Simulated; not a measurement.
# FK: levels of theory, part 2 of 2

Aim: for FK, compare levels of theory; the runs are relaxing the atoms, batch in weak fields and harmonic vibrations.

Hartree-Fock, Gaussian basis def2-TZVPP, and further levels as typed in the inputs.

## (10) Harmonic vibrations

It takes the final geometry of step 9.

Input file input.yaml:

```yaml
crystal:
  periodic: [false, false, false]
  atoms:
    - { symbol: K, position_ang: [0.0, 0.0, -1.09954506] }
    - { symbol: F, position_ang: [0.0, 0.0, 1.09954506] }
basis:
  gaussian: { orbitals: def2-TZVPP }
hamiltonian:
  xc: pbe
phonons: {}
```

The run is started by

```sh
dft run input.yaml --threads 4 --pin off --max-ram 8192MiB --backend cpu --events-out ev --progress --plain --runs-dir out
```

Log, cut to the lines that bear on the results:

```text
Warning: RAYON_NUM_THREADS=4 ignored (pool sized by the plan → 4); use --threads N
[...]
Functional definition: PBE
[...]
481 factors; their error is unknown
[...]
mean field -19035.61396250 eV, -699.5459103194 hartree, gradient 2.4e-5 eV, S^2 0.000000; 0 other end points of the search recorded, 0 dependent functions left out
[...]
reference -19035.61406020 eV, -699.5459139097 hartree; 14, 14 occupied and 50, 50 virtual orbitals, 481 factors
[...]
481 factors; their error is unknown
mean field -19035.61396250 eV, -699.5459103194 hartree, gradient 3.4e-7 eV, S^2 0.000000; 0 other end points of the search recorded, 0 dependent functions left out
[...]
reference -19035.61406020 eV, -699.5459139097 hartree; 14, 14 occupied and 50, 50 virtual orbitals, 481 factors
[...]
481 factors; their error is unknown
[...]
reference -19035.61406020 eV, -699.5459139097 hartree; 14, 14 occupied and 50, 50 virtual orbitals, 481 factors
[...]
481 factors; their error is unknown
mean field -19035.61393767 eV, -699.5459094069 hartree, gradient 2.4e-6 eV, S^2 0.000000; 0 other end points of the search recorded, 0 dependent functions left out
[...]
reference -19035.61403559 eV, -699.5459130052 hartree; 14, 14 occupied and 50, 50 virtual orbitals, 481 factors
[...]
481 factors; their error is unknown
[...]
mean field -19035.61393661 eV, -699.5459093679 hartree, gradient 5.8e-7 eV, S^2 0.000000; 0 other end points of the search recorded, 0 dependent functions left out
[...]
reference -19035.61403409 eV, -699.5459129501 hartree; 14, 14 occupied and 50, 50 virtual orbitals, 481 factors
Total energy: -19035.61406020 eV, -699.5459139097 hartree
Atom 0 at     0.000000     0.000000    -1.099545 Å, force     0.000000    -0.000000    -0.000177 eV/Å
Atom 1 at     0.000000     0.000000     1.099545 Å, force    -0.000000     0.000000     0.000177 eV/Å
Dipole moment:     0.000000     0.000000    -1.715720 e Å
Vibrations: 415.45 cm⁻¹, zero-point energy 0.025755 eV
```

It took 2.9 s on 4 threads of Arm Neoverse V1, shared host; peak memory 0.1 GiB.

Harmonic frequencies from the force constants, with rigid motions projected out (i: imaginary):

```
mode  cm⁻¹  IR (km/mol)
   1   416         78.6
```

## (11) Relaxing the atoms: r2SCAN, Gaussian basis def2-TZVPP

Input file input.yaml:

```yaml
relax:
  f_tol: 0.001
  max_steps: 200
crystal:
  periodic: [false, false, false]
  atoms:
    - { symbol: K, position_ang: [0.0, 0.0, -1.085] }
    - { symbol: F, position_ang: [0.0, 0.0, 1.085] }
basis:
  gaussian: { orbitals: def2-TZVPP }
hamiltonian:
  xc: r2scan
```

The run is started by

```sh
dft run input.yaml --threads 4 --pin off --max-ram 8192MiB --backend cpu --events-out ev --progress --plain --runs-dir out
```

Log, cut to the lines that bear on the results:

```text
Warning: RAYON_NUM_THREADS=4 ignored (pool sized by the plan → 4); use --threads N
[...]
Functional definition: r2SCAN
[...]
481 factors; their error is unknown
[...]
mean field -19041.97912947 eV, -699.7798258911 hartree, gradient 1.7e-5 eV, S^2 0.000000; 0 other end points of the search recorded, 0 dependent functions left out
[...]
reference -19041.97916902 eV, -699.7798273446 hartree; 14, 14 occupied and 50, 50 virtual orbitals, 481 factors
relax step   1: F+E_penalty+E_count = -19041.97912947 eV  Δ(F+E_penalty+E_count) = +0.000e0 eV  max|allowed force component| = 2.110e-1 eV/Å  Δτ_max = 0.0000 Å  (26 SCF iters, accepted)
[...]
relax step   2: F+E_penalty+E_count = -19041.98154092 eV  Δ(F+E_penalty+E_count) = -2.411e-3 eV  max|allowed force component| = 2.231e-2 eV/Å  Δτ_max = 0.0105 Å  (26 SCF iters, accepted)
[...]
relax step   3: F+E_penalty+E_count = -19041.98156994 eV  Δ(F+E_penalty+E_count) = -2.902e-5 eV  max|allowed force component| = 1.162e-4 eV/Å  Δτ_max = 0.0013 Å  (18 SCF iters, accepted)
481 factors; their error is unknown
[...]
mean field -19041.98156994 eV, -699.7799155765 hartree, gradient 6.8e-5 eV, S^2 0.000000; 1 other end points of the search recorded, 0 dependent functions left out
[...]
reference -19041.98161106 eV, -699.7799170879 hartree; 14, 14 occupied and 50, 50 virtual orbitals, 481 factors
Total energy: -19041.98161106 eV, -699.7799170879 hartree
Atom 0 at    -0.000000    -0.000000    -1.096763 Å, force     0.000000     0.000000    -0.000116 eV/Å
Atom 1 at     0.000000     0.000000     1.096763 Å, force     0.000000    -0.000000     0.000116 eV/Å
Dipole moment:     0.000000     0.000000    -1.775252 e Å
```

Wall time 2.6 s (4 threads of Arm Neoverse V1, shared host); peak memory 0.13 GiB.

The steps of the relaxation:

```
step  E - E(step 1) (eV)  largest force component (eV/Å)
   1              0.0000                          0.2110
   2             -0.0024                          0.0223
   3             -0.0024                          0.0001
```

Step 1 is the start.

Before: Bond lengths: K1–F2 2.170 Å.

After: Bond lengths: K1–F2 2.194 Å.

## (12) Batch in weak fields

It takes final geometries of earlier steps.

Input file input.yaml:

```yaml
hamiltonian:
  xc: r2scan
batch:
  members: [f0p.yaml, f0m.yaml, f1p.yaml, f1m.yaml, f2p.yaml, f2m.yaml]
output:
  forces: true
scf:
  lower_state_search: "off"
# f0m.yaml, one of 6 members:
crystal:
  periodic: [false, false, false]
  atoms:
    - { symbol: K, position_ang: [0.0, 0.0, -1.09676278] }
    - { symbol: F, position_ang: [0.0, 0.0, 1.09676278] }
basis:
  gaussian:
    orbitals: def2-TZVPP
    point_charges:
      - { charge: 2.500062, position_ang: [60.0, 0.0, 0.0] }
      - { charge: -2.500062, position_ang: [-60.0, 0.0, 0.0] }
```

Log, cut to the lines that bear on the results:

```text
Warning: RAYON_NUM_THREADS=4 ignored (pool sized by the plan → 4); use --threads N
[...]
[... 1 set-up line as earlier in the session ...]
[...]
Member 0: Total energy: -19041.98163926 eV, -699.7799181241 hartree
Member 0: Atom 0 at     0.000000     0.000000    -1.096763 Å, force     0.016181     0.000000    -0.000128 eV/Å
Member 0: Atom 1 at     0.000000     0.000000     1.096763 Å, force    -0.016181    -0.000000     0.000128 eV/Å
Member 0: Dipole moment:     0.002821    -0.000000    -1.775249 e Å
Member 0: Checks for a lower state left out: stability, starts, cluster_reference, orbital_swaps, neighbouring_geometries, increment
Member 2: Total energy: -19041.98163926 eV, -699.7799181241 hartree
Member 2: Atom 0 at     0.000000     0.000000    -1.096763 Å, force    -0.000000     0.016181    -0.000128 eV/Å
Member 2: Atom 1 at     0.000000     0.000000     1.096763 Å, force     0.000000    -0.016181     0.000128 eV/Å
[...]
Member 3: Checks for a lower state left out: stability, starts, cluster_reference, orbital_swaps, neighbouring_geometries, increment
Member 5: Total energy: -19042.01716558 eV, -699.7812236924 hartree
Member 5: Atom 0 at     0.000000     0.000000    -1.096763 Å, force    -0.000000     0.000000    -0.021749 eV/Å
Member 5: Atom 1 at     0.000000     0.000000     1.096763 Å, force     0.000000    -0.000000     0.021750 eV/Å
Member 5: Dipole moment:     0.000000    -0.000000    -1.779404 e Å
Member 5: Checks for a lower state left out: stability, starts, cluster_reference, orbital_swaps, neighbouring_geometries, increment
Member 4: Total energy: -19041.94614014 eV, -699.7786135557 hartree
Member 4: Atom 0 at     0.000000     0.000000    -1.096763 Å, force    -0.000000     0.000000     0.021504 eV/Å
Member 4: Atom 1 at     0.000000     0.000000     1.096763 Å, force     0.000000    -0.000000    -0.021505 eV/Å
Member 4: Dipole moment:     0.000000    -0.000000    -1.771050 e Å
Member 4: Checks for a lower state left out: stability, starts, cluster_reference, orbital_swaps, neighbouring_geometries, increment
```

Run time: 2.9 s. Hardware: 4 threads of Arm Neoverse V1, shared host; peak memory 0.21 GiB.

## (13) Harmonic vibrations

It takes the final geometry of step 12.

Input file input.yaml:

```yaml
crystal:
  periodic: [false, false, false]
  atoms:
    - { symbol: K, position_ang: [0.0, 0.0, -1.09676278] }
    - { symbol: F, position_ang: [0.0, 0.0, 1.09676278] }
basis:
  gaussian: { orbitals: def2-TZVPP }
hamiltonian:
  xc: r2scan
phonons: {}
```

The run is started by

```sh
dft run input.yaml --threads 4 --pin off --max-ram 8192MiB --backend cpu --events-out ev --progress --plain --runs-dir out
```

Log, cut to the lines that bear on the results:

```text
Warning: RAYON_NUM_THREADS=4 ignored (pool sized by the plan → 4); use --threads N
[...]
[... 1 set-up line as earlier in the session ...]
[...]
481 factors; their error is unknown
[...]
mean field -19041.98156994 eV, -699.7799155765 hartree, gradient 2.4e-5 eV, S^2 0.000000; 0 other end points of the search recorded, 0 dependent functions left out
[...]
reference -19041.98161106 eV, -699.7799170879 hartree; 14, 14 occupied and 50, 50 virtual orbitals, 481 factors
[...]
481 factors; their error is unknown
mean field -19041.98156994 eV, -699.7799155765 hartree, gradient 2.2e-7 eV, S^2 0.000000; 0 other end points of the search recorded, 0 dependent functions left out
[...]
reference -19041.98161106 eV, -699.7799170879 hartree; 14, 14 occupied and 50, 50 virtual orbitals, 481 factors
[...]
481 factors; their error is unknown
[...]
reference -19041.98161106 eV, -699.7799170879 hartree; 14, 14 occupied and 50, 50 virtual orbitals, 481 factors
[...]
481 factors; their error is unknown
mean field -19041.98154373 eV, -699.7799146133 hartree, gradient 5.8e-7 eV, S^2 0.000000; 0 other end points of the search recorded, 0 dependent functions left out
[...]
reference -19041.98158502 eV, -699.7799161308 hartree; 14, 14 occupied and 50, 50 virtual orbitals, 481 factors
[...]
481 factors; their error is unknown
[...]
mean field -19041.98154296 eV, -699.7799145850 hartree, gradient 6.6e-7 eV, S^2 0.000000; 0 other end points of the search recorded, 0 dependent functions left out
[...]
reference -19041.98158392 eV, -699.7799160902 hartree; 14, 14 occupied and 50, 50 virtual orbitals, 481 factors
Total energy: -19041.98161106 eV, -699.7799170879 hartree
Atom 0 at     0.000000     0.000000    -1.096763 Å, force    -0.000000     0.000000    -0.000115 eV/Å
Atom 1 at     0.000000     0.000000     1.096763 Å, force     0.000000    -0.000000     0.000115 eV/Å
Dipole moment:     0.000000    -0.000000    -1.775253 e Å
Vibrations: 425.46 cm⁻¹, zero-point energy 0.026375 eV
```

Run time: 5.2 s. Hardware: 4 threads of Arm Neoverse V1, shared host; peak memory 0.12 GiB.

Harmonic frequencies from the force constants, with rigid motions projected out (i: imaginary):

```
mode  cm⁻¹  IR (km/mol)
   1   426         89.3
```

## (14) The runs side by side

The summary covers parts 1 to 2.

```
step                                    level  energy above the lowest (eV)  charge  2S+1 typed  ⟨S²⟩  dipole (D)  bond (Å)    time
   2  Hartree-Fock, Gaussian basis def2-TZVPP                         0.000       0           1  0.00        9.20     2.222  0.81 s
   4  Hartree-Fock, Gaussian basis def2-TZVPP                         0.000       0           1  0.00        9.20     2.222     2 s
   5           LDA, Gaussian basis def2-TZVPP                         0.000       0           1  0.00        8.04     2.151  0.95 s
   7           LDA, Gaussian basis def2-TZVPP                         0.000       0           1  0.00        8.04     2.151   2.2 s
   8           PBE, Gaussian basis def2-TZVPP                         0.000       0           1  0.00        8.24     2.199   1.4 s
  10           PBE, Gaussian basis def2-TZVPP                         0.000       0           1  0.00        8.24     2.199   2.9 s
  11        r2SCAN, Gaussian basis def2-TZVPP                         0.000       0           1  0.00        8.53     2.194   2.6 s
  13        r2SCAN, Gaussian basis def2-TZVPP                         0.000       0           1  0.00        8.53     2.194   5.2 s
```

Energies compare only among runs of one formula, size, charge, level and basis; each such set counts from its lowest member.

| quantity | value |
| --- | --- |
| mean polarisability (step 3) | 1.63 Å³ |
| harmonic frequencies (step 4) | 422 cm⁻¹ |
| zero-point energy (step 4) | 0.026 eV |
| mean polarisability (step 6) | 2.69 Å³ |
| harmonic frequencies (step 7) | 447 cm⁻¹ |
| zero-point energy (step 7) | 0.028 eV |
| mean polarisability (step 9) | 2.90 Å³ |
| harmonic frequencies (step 10) | 416 cm⁻¹ |
| zero-point energy (step 10) | 0.026 eV |
| mean polarisability (step 12) | 2.36 Å³ |
| harmonic frequencies (step 13) | 426 cm⁻¹ |
| zero-point energy (step 13) | 0.026 eV |

In words: In step 4 all modes are real: a minimum. In step 7 all modes are real: a minimum. In step 10 all modes are real: a minimum. In step 13 all modes are real: a minimum.
